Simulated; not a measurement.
# As2O5: the cost of one run

Method: DFT PBE, scalar-relativistic, plane waves, PAW.

### Step 1. Starting point

It takes space group I4/mmm (No. 139, tetragonal). The conventional cell has a = 4.864 Å, b = 4.864 Å, c = 8.379 Å, α = 90.00°, β = 90.00°, γ = 90.00°. As (site symmetry 4mm) is surrounded by 5 O at 1.74 to 1.76 Å. O (site symmetry 2/m) has 2 As at 1.76 Å as nearest neighbours. O (site symmetry 4/mmm) is surrounded by 2 As at 1.74 Å.

Coordinates:

```cif
data_structure
_symmetry_space_group_name_H-M 'P 1'
_symmetry_Int_Tables_number 1
_cell_length_a 5.4204
_cell_length_b 5.4204
_cell_length_c 5.4204
_cell_angle_alpha 126.685
_cell_angle_beta 126.685
_cell_angle_gamma 78.766
_cell_volume 99.11
loop_
_atom_site_label
_atom_site_type_symbol
_atom_site_fract_x
_atom_site_fract_y
_atom_site_fract_z
_atom_site_occupancy
As1 As 0.29191 0.29191 0.00000 1
As2 As 0.70809 0.70809 0.00000 1
O1 O 0.00000 0.00000 0.50000 1
O2 O 0.50000 0.00000 0.00000 1
O3 O 0.00000 0.50000 0.00000 1
O4 O 0.50000 0.50000 0.50000 1
O5 O 0.50000 0.50000 0.00000 1
```

The cell is invented: 5-connected net, bridging atoms on its edges (I4/mmm, No. 139). Its size is a rough estimate.

### Step 2. A first look at the guess

Contents of input.yaml:

```yaml
crystal:
  lattice:
    - [-2.43192632, 2.43192632, 4.18956747]
    - [2.43192632, -2.43192632, 4.18956747]
    - [2.43192632, 2.43192632, -4.18956747]
  atoms:
    - { symbol: As, position: [0.29190758, 0.29190758, 0.0] }
    - { symbol: As, position: [0.70809242, 0.70809242, 0.0] }
    - { symbol: O, position: [0.0, 0.0, 0.5] }
    - { symbol: O, position: [0.5, 0.0, 0.0] }
    - { symbol: O, position: [0.0, 0.5, 0.0] }
    - { symbol: O, position: [0.5, 0.5, 0.5] }
    - { symbol: O, position: [0.5, 0.5, 0.0] }
basis:
  ecutwfc: 420
kpoints:
  mp_grid: { grid: [6, 6, 6] }
hamiltonian:
  xc: pbe
scf:
  occupations: { method: gaussian, width: 0.1 }
  lower_state_search: "off"
output:
  forces: true
  stress: true
  eigenvalues: true
```

On the command line:

```console
> dft run input.yaml --threads 1 --pin off --max-ram 2560MiB --backend cpu --events-out ev --progress --plain --runs-dir out
```

Q: Estimate wall time and peak memory on 1 thread of Arm Neoverse V1, shared host.

About 6.1 s, with a peak of 0.39 GiB.
